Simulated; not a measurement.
# ZnNi: magnetism under pressure and tension

Method: DFT PBE, with the methods named in each step.

## Step 1: Starting point

It takes space group Pm-3m (No. 221, cubic). The conventional cell has a = 2.908 Å, b = 2.908 Å, c = 2.908 Å, α = 90.00°, β = 90.00°, γ = 90.00°. Zn (site symmetry m-3m) has 8 Ni at 2.52 Å as nearest neighbours. Around Ni (site symmetry m-3m) lie 8 Zn at 2.52 Å.

As a file:

```cif
data_structure
_symmetry_space_group_name_H-M 'Pm-3m'
_symmetry_Int_Tables_number 221
_cell_length_a 2.9083
_cell_length_b 2.9083
_cell_length_c 2.9083
_cell_angle_alpha 90.000
_cell_angle_beta 90.000
_cell_angle_gamma 90.000
_cell_volume 24.60
loop_
_atom_site_label
_atom_site_type_symbol
_atom_site_symmetry_multiplicity
_atom_site_Wyckoff_symbol
_atom_site_fract_x
_atom_site_fract_y
_atom_site_fract_z
_atom_site_occupancy
Zn1 Zn 1 b 0.50000 0.50000 0.50000 1
Ni1 Ni 1 a 0.00000 0.00000 0.00000 1
```

The file gives the conventional cell by its symmetry; the runs use the cell typed in the input.

Atoms are numbered in the order of the input: Zn1, Ni2.

## Step 2: Free moments, LAPW

The input, input.yaml:

```yaml
crystal:
  lattice:
    - [2.9083, 0.0, 0.0]
    - [0.0, 2.9083, 0.0]
    - [0.0, 0.0, 2.9083]
  atoms:
    - { symbol: Zn, position: [0.5, 0.5, 0.5] }
    - { symbol: Ni, position: [0.0, 0.0, 0.0], spin: 1.5 }
magnetization:
  spin_polarized: true
kpoints:
  mp_grid: { grid: [11, 11, 11] }
scf:
  occupations: { method: fermi_dirac, width: 0.05 }
  lower_state_search: "off"
hamiltonian:
  xc: pbe
  pseudopotentials: { kind: all_electron, lapw: { basis_error: 0.001 } }
output:
  forces: true
  stress: true
  eigenvalues: false
  populations: true
```

Started as:

```console
$ dft run input.yaml --threads 1 --pin off --max-ram 3072MiB --backend cpu --events-out ev --progress --plain --runs-dir out
```

Q: Estimate wall time and peak memory on 1 thread of Arm Neoverse V1, shared host.

About 72 s, with a peak of 0.47 GiB.
